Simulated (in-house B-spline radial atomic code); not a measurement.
# Hg⁴⁺: a fraction of an electron removed from 4d, part 2 of 2

Aim: the energy of Hg⁴⁺ as a fraction of an electron is removed from 4d, to see how far it bends away from a straight line.

Calculated with an in-house B-spline radial atomic code; non-relativistic r2SCAN0, spin-polarised. Aim: the energy of Hg⁴⁺ as a fraction of an electron is removed from 4d, to see how far it bends away from a straight line. The steps go on from the part before.

**7. 0.5 electron removed from 4d**

Settings of the run:

```ini
Z = 80
electrons = 75.5
configuration = [Kr] 4d9.5 4f14 5s2 5p6 5d8
hamiltonian = nr
method = r2scan0
spin_polarised = True
```

Results of the run:

```text
{
  "status": "converged",
  "iterations": 8,
  "energy [hartree]": {"total": -18401.4936686, "kinetic": 18397.2195771, "nuclear": -43642.4136056, "coulomb": 7190.54983553, "exact_exchange": -85.4405090561, "xc": -261.408966521},
  "orbitals [hartree, bohr; first row names the columns]": [
    ["name", "occ", "eps", "<r>"],
    ["1s up", 1.0, -2767.3097, 0.018925],
    ["1s down", 1.0, -2767.3093, 0.018925],
    ["2s up", 1.0, -467.57081, 0.079642],
    ["2s down", 1.0, -467.5285, 0.079641],
    ["2p up", 3.0, -449.55682, 0.067323],
    ["2p down", 3.0, -449.52282, 0.06732],
    ["3s up", 1.0, -112.82919, 0.20057],
    ["3s down", 1.0, -112.81813, 0.20054],
    ["3p up", 3.0, -104.31864, 0.19112],
    ["3p down", 3.0, -104.30554, 0.1911],
    ["3d up", 5.0, -88.523836, 0.16693],
    ["3d down", 5.0, -88.494028, 0.16695],
    ["4s up", 1.0, -26.606385, 0.43929],
    ["4s down", 1.0, -26.544674, 0.43942],
    ["4p up", 3.0, -22.874398, 0.44301],
    ["4p down", 3.0, -22.805605, 0.44316],
    ["4d up", 5.0, -16.027838, 0.44952],
    ["4d down", 4.5, -15.922566, 0.44988],
    ["4f up", 7.0, -6.819685, 0.46648],
    ["4f down", 7.0, -6.7651107, 0.46614],
    ["5s up", 1.0, -5.9225008, 0.9869],
    ["5s down", 1.0, -5.8277714, 0.9855],
    ["5p up", 3.0, -4.6683797, 1.0571],
    ["5p down", 3.0, -4.5627026, 1.0563],
    ["5d up", 5.0, -2.6138351, 1.2789],
    ["5d down", 3.0, -2.4675947, 1.2912]
  ],
  "sum_r [bohr^k]": {"-1": 545.5302, "1": 36.73698, "2": 33.08166},
  "energy_minus_base [hartree]": 7.83091485
}
```

Wall time 0.25 s (1 thread, shared host).

**8. 0.59 electron removed from 4d**

Settings of the run:

```ini
Z = 80
electrons = 75.41
configuration = [Kr] 4d9.41 4f14 5s2 5p6 5d8
hamiltonian = nr
method = r2scan0
spin_polarised = True
```

Results of the run:

```text
{
  "status": "converged",
  "iterations": 8,
  "energy [hartree]": {"total": -18400.0563726, "kinetic": 18395.7854592, "nuclear": -43631.6950315, "coulomb": 7182.49429646, "exact_exchange": -85.368493648, "xc": -261.27260306},
  "orbitals [hartree, bohr; first row names the columns]": [
    ["name", "occ", "eps", "<r>"],
    ["1s up", 1.0, -2767.445, 0.018925],
    ["1s down", 1.0, -2767.4446, 0.018925],
    ["2s up", 1.0, -467.70642, 0.079642],
    ["2s down", 1.0, -467.65884, 0.07964],
    ["2p up", 3.0, -449.69316, 0.067322],
    ["2p down", 3.0, -449.65492, 0.06732],
    ["3s up", 1.0, -112.95286, 0.20057],
    ["3s down", 1.0, -112.94041, 0.20054],
    ["3p up", 3.0, -104.44297, 0.19112],
    ["3p down", 3.0, -104.42819, 0.19109],
    ["3d up", 5.0, -88.650691, 0.16693],
    ["3d down", 5.0, -88.617066, 0.16694],
    ["4s up", 1.0, -26.718627, 0.43915],
    ["4s down", 1.0, -26.647135, 0.4393],
    ["4p up", 3.0, -22.986322, 0.44283],
    ["4p down", 3.0, -22.90672, 0.44301],
    ["4d up", 5.0, -16.139271, 0.44925],
    ["4d down", 4.41, -16.017411, 0.44967],
    ["4f up", 7.0, -6.9289014, 0.46575],
    ["4f down", 7.0, -6.8668075, 0.46548],
    ["5s up", 1.0, -5.9951198, 0.98517],
    ["5s down", 1.0, -5.8986752, 0.98393],
    ["5p up", 3.0, -4.7379416, 1.0547],
    ["5p down", 3.0, -4.6307431, 1.0541],
    ["5d up", 5.0, -2.6753304, 1.2731],
    ["5d down", 3.0, -2.5277217, 1.2854]
  ],
  "sum_r [bohr^k]": {"-1": 545.3962, "1": 36.61921, "2": 32.85921},
  "energy_minus_base [hartree]": 9.26821086
}
```

Run time: 0.25 s. Hardware: 1 thread, shared host.

**9. 0.66 electron removed from 4d**

Settings of the run:

```ini
Z = 80
electrons = 75.34
configuration = [Kr] 4d9.34 4f14 5s2 5p6 5d8
hamiltonian = nr
method = r2scan0
spin_polarised = True
```

Results of the run:

```text
{
  "status": "converged",
  "iterations": 8,
  "energy [hartree]": {"total": -18398.9325634, "kinetic": 18394.6641544, "nuclear": -43623.3287044, "coulomb": 7176.2113682, "exact_exchange": -85.3129878713, "xc": -261.166393819},
  "orbitals [hartree, bohr; first row names the columns]": [
    ["name", "occ", "eps", "<r>"],
    ["1s up", 1.0, -2767.5507, 0.018925],
    ["1s down", 1.0, -2767.5502, 0.018925],
    ["2s up", 1.0, -467.81226, 0.079641],
    ["2s down", 1.0, -467.76058, 0.07964],
    ["2p up", 3.0, -449.79958, 0.067322],
    ["2p down", 3.0, -449.75803, 0.067319],
    ["3s up", 1.0, -113.0494, 0.20057],
    ["3s down", 1.0, -113.03587, 0.20053],
    ["3p up", 3.0, -104.54002, 0.19112],
    ["3p down", 3.0, -104.52393, 0.19109],
    ["3d up", 5.0, -88.749716, 0.16692],
    ["3d down", 5.0, -88.713118, 0.16694],
    ["4s up", 1.0, -26.806228, 0.43904],
    ["4s down", 1.0, -26.727103, 0.4392],
    ["4p up", 3.0, -23.073676, 0.4427],
    ["4p down", 3.0, -22.985643, 0.4429],
    ["4d up", 5.0, -16.226248, 0.44903],
    ["4d down", 4.34, -16.091461, 0.44951],
    ["4f up", 7.0, -7.0141762, 0.46518],
    ["4f down", 7.0, -6.9462165, 0.46497],
    ["5s up", 1.0, -6.0518421, 0.98384],
    ["5s down", 1.0, -5.9540632, 0.98272],
    ["5p up", 3.0, -4.7922889, 1.0528],
    ["5p down", 3.0, -4.6839052, 1.0524],
    ["5d up", 5.0, -2.7234298, 1.2687],
    ["5d down", 3.0, -2.5747511, 1.2809]
  ],
  "sum_r [bohr^k]": {"-1": 545.2916, "1": 36.5283, "2": 32.68882},
  "energy_minus_base [hartree]": 10.39202
}
```

It took 0.25 s on 1 thread, shared host.

**10. 0.75 electron removed from 4d**

Settings of the run:

```ini
Z = 80
electrons = 75.25
configuration = [Kr] 4d9.25 4f14 5s2 5p6 5d8
hamiltonian = nr
method = r2scan0
spin_polarised = True
```

Results of the run:

```text
{
  "status": "converged",
  "iterations": 8,
  "energy [hartree]": {"total": -18397.4800346, "kinetic": 18393.2148846, "nuclear": -43612.5341462, "coulomb": 7168.11115838, "exact_exchange": -85.2422770004, "xc": -261.029654336},
  "orbitals [hartree, bohr; first row names the columns]": [
    ["name", "occ", "eps", "<r>"],
    ["1s up", 1.0, -2767.687, 0.018925],
    ["1s down", 1.0, -2767.6864, 0.018925],
    ["2s up", 1.0, -467.94883, 0.079641],
    ["2s down", 1.0, -467.89185, 0.079639],
    ["2p up", 3.0, -449.93689, 0.067322],
    ["2p down", 3.0, -449.89108, 0.067318],
    ["3s up", 1.0, -113.17397, 0.20056],
    ["3s down", 1.0, -113.15906, 0.20052],
    ["3p up", 3.0, -104.66525, 0.19111],
    ["3p down", 3.0, -104.64748, 0.19108],
    ["3d up", 5.0, -88.877493, 0.16691],
    ["3d down", 5.0, -88.837068, 0.16693],
    ["4s up", 1.0, -26.919243, 0.4389],
    ["4s down", 1.0, -26.830269, 0.43908],
    ["4p up", 3.0, -23.186375, 0.44253],
    ["4p down", 3.0, -23.087467, 0.44275],
    ["4d up", 5.0, -16.338467, 0.44876],
    ["4d down", 4.25, -16.187023, 0.44929],
    ["4f up", 7.0, -7.1242339, 0.46446],
    ["4f down", 7.0, -7.04871, 0.46432],
    ["5s up", 1.0, -6.1250769, 0.98213],
    ["5s down", 1.0, -6.0255823, 0.98116],
    ["5p up", 3.0, -4.8624738, 1.0504],
    ["5p down", 3.0, -4.7525639, 1.0502],
    ["5d up", 5.0, -2.7856155, 1.263],
    ["5d down", 3.0, -2.6355539, 1.2753]
  ],
  "sum_r [bohr^k]": {"-1": 545.1567, "1": 36.41228, "2": 32.473},
  "energy_minus_base [hartree]": 11.8445489
}
```

It took 0.25 s on 1 thread, shared host.

**11. 0.88 electron removed from 4d**

Settings of the run:

```ini
Z = 80
electrons = 75.12
configuration = [Kr] 4d9.12 4f14 5s2 5p6 5d8
hamiltonian = nr
method = r2scan0
spin_polarised = True
```

Results of the run:

```text
{
  "status": "converged",
  "iterations": 8,
  "energy [hartree]": {"total": -18395.3667128, "kinetic": 18391.1063427, "nuclear": -43596.8674592, "coulomb": 7156.36763736, "exact_exchange": -85.1414439314, "xc": -260.831789798},
  "orbitals [hartree, bohr; first row names the columns]": [
    ["name", "occ", "eps", "<r>"],
    ["1s up", 1.0, -2767.8849, 0.018925],
    ["1s down", 1.0, -2767.8841, 0.018925],
    ["2s up", 1.0, -468.14704, 0.07964],
    ["2s down", 1.0, -468.08239, 0.079638],
    ["2p up", 3.0, -450.13616, 0.067321],
    ["2p down", 3.0, -450.08419, 0.067318],
    ["3s up", 1.0, -113.3548, 0.20056],
    ["3s down", 1.0, -113.33788, 0.20051],
    ["3p up", 3.0, -104.84704, 0.19111],
    ["3p down", 3.0, -104.82684, 0.19107],
    ["3d up", 5.0, -89.062964, 0.1669],
    ["3d down", 5.0, -89.017001, 0.16693],
    ["4s up", 1.0, -27.083241, 0.4387],
    ["4s down", 1.0, -26.979972, 0.4389],
    ["4p up", 3.0, -23.349918, 0.44228],
    ["4p down", 3.0, -23.235237, 0.44254],
    ["4d up", 5.0, -16.50133, 0.44837],
    ["4d down", 4.12, -16.325755, 0.44899],
    ["4f up", 7.0, -7.2840285, 0.46342],
    ["4f down", 7.0, -7.1975338, 0.46338],
    ["5s up", 1.0, -6.2314608, 0.97966],
    ["5s down", 1.0, -6.1294877, 0.97892],
    ["5p up", 3.0, -4.9644601, 1.047],
    ["5p down", 3.0, -4.8523412, 1.047],
    ["5d up", 5.0, -2.8761145, 1.255],
    ["5d down", 3.0, -2.7240409, 1.2672]
  ],
  "sum_r [bohr^k]": {"-1": 544.9608, "1": 36.24636, "2": 32.16753},
  "energy_minus_base [hartree]": 13.9578707
}
```

Wall time 0.24 s (1 thread, shared host).

**12. 1 electron removed from 4d**

Settings of the run:

```ini
Z = 80
electrons = 75.0
configuration = [Kr] 4d9 4f14 5s2 5p6 5d8
hamiltonian = nr
method = r2scan0
spin_polarised = True
```

Results of the run:

```text
{
  "status": "converged",
  "iterations": 8,
  "energy [hartree]": {"total": -18393.3999021, "kinetic": 18389.1440151, "nuclear": -43582.3284545, "coulomb": 7145.48307575, "exact_exchange": -85.0497439116, "xc": -260.648794635},
  "orbitals [hartree, bohr; first row names the columns]": [
    ["name", "occ", "eps", "<r>"],
    ["1s up", 1.0, -2768.0685, 0.018925],
    ["1s down", 1.0, -2768.0676, 0.018925],
    ["2s up", 1.0, -468.33098, 0.07964],
    ["2s down", 1.0, -468.25923, 0.079638],
    ["2p up", 3.0, -450.3211, 0.067321],
    ["2p down", 3.0, -450.26341, 0.067317],
    ["3s up", 1.0, -113.52263, 0.20056],
    ["3s down", 1.0, -113.50386, 0.20051],
    ["3p up", 3.0, -105.01576, 0.1911],
    ["3p down", 3.0, -104.99332, 0.19106],
    ["3d up", 5.0, -89.235106, 0.1669],
    ["3d down", 5.0, -89.184019, 0.16692],
    ["4s up", 1.0, -27.235404, 0.43851],
    ["4s down", 1.0, -27.118865, 0.43873],
    ["4p up", 3.0, -23.501664, 0.44204],
    ["4p down", 3.0, -23.372351, 0.44234],
    ["4d up", 5.0, -16.652462, 0.44801],
    ["4d down", 4.0, -16.454536, 0.4487],
    ["4f up", 7.0, -7.4323829, 0.46248],
    ["4f down", 7.0, -7.3357144, 0.46252],
    ["5s up", 1.0, -6.3302822, 0.9774],
    ["5s down", 1.0, -6.2260208, 0.97686],
    ["5p up", 3.0, -5.0592309, 1.0439],
    ["5p down", 3.0, -4.9450679, 1.0441],
    ["5d up", 5.0, -2.960352, 1.2478],
    ["5d down", 3.0, -2.8064061, 1.26]
  ],
  "sum_r [bohr^k]": {"-1": 544.7791, "1": 36.09491, "2": 31.89184},
  "energy_minus_base [hartree]": 15.9246813
}
```

Wall time 0.24 s (1 thread, shared host).

**13. Energy against the fraction**

This closing draws on all 2 parts.

| fraction | energy change (eV) | less the straight line (eV) | level 4d down (eV) | sum of <r²> (bohr²) |
| --- | --- | --- | --- | --- |
| 0 | 0.0000 | 0.0000 | -419.14 | 34.393 |
| 0.09 | 37.8362 | -1.1637 | -421.66 | 34.147 |
| 0.25 | 105.6618 | -2.6713 | -426.17 | 33.721 |
| 0.26 | 109.9249 | -2.7416 | -426.45 | 33.694 |
| 0.39 | 165.6026 | -3.3971 | -430.14 | 33.359 |
| 0.5 | 213.0900 | -3.5763 | -433.28 | 33.082 |
| 0.59 | 252.2009 | -3.4654 | -435.86 | 32.859 |
| 0.66 | 282.7813 | -3.2183 | -437.87 | 32.689 |
| 0.75 | 322.3066 | -2.6929 | -440.47 | 32.473 |
| 0.88 | 379.8130 | -1.5197 | -444.25 | 32.168 |
| 1 | 433.3327 | 0.0000 | -447.75 | 31.892 |

What this shows: From fraction 0 to 1 the energy changes by 433.333 eV. It sags under the straight line by up to 3.58 eV (at 0.5). Slater's transition state, the slope from the orbital energy at fraction 0.5 (Janak's theorem), gives 433.275 eV for the whole step. Here exact exchange is taken at spherical fractional occupations, which leaves self-interaction in open p, d and f shells; that spoils the energies somewhat, at whole numbers too.
